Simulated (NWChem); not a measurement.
Molecule: C$_{5}$H$_{8}$; SMILES C=C=C(C)C

Results from NWChem. Medium grid unless said otherwise, to which SCAN and Minnesota functionals are sensitive. The geometry was optimised at PBE0/def2-SVP. Not confirmed as a minimum by frequencies. Computed dipoles belong to the equilibrium geometry; the measured one is vibrationally averaged.

Measured dipole moment: 0.55 D (NIST CCCBDB, as tabulated in the package chemicals).

| level | dipole moment (D) | computed − measured | relative time (rough) |
|---|---|---|---|
| B3LYP/def2-SVP | 0.63 | +0.08 | 1 |
| PBE/def2-SVP | 0.64 | +0.09 | 1 |
| B97-2/def2-SVP | 0.64 | +0.09 | 1 |
| BHandHLYP/def2-SVP | 0.62 | +0.07 | 1 |
| M05-2X/def2-SVP | 0.61 | +0.06 | 1 |
| KT2/def2-SVP | 0.61 | +0.06 | 1 |
| LRC-wPBEh/def2-SVP | 0.62 | +0.07 | 5 |
| CAM-B3LYP/def2-SVP | 0.61 | +0.06 | 5 |
| MN15-L/def2-SVP | 0.62 | +0.07 | 1 |
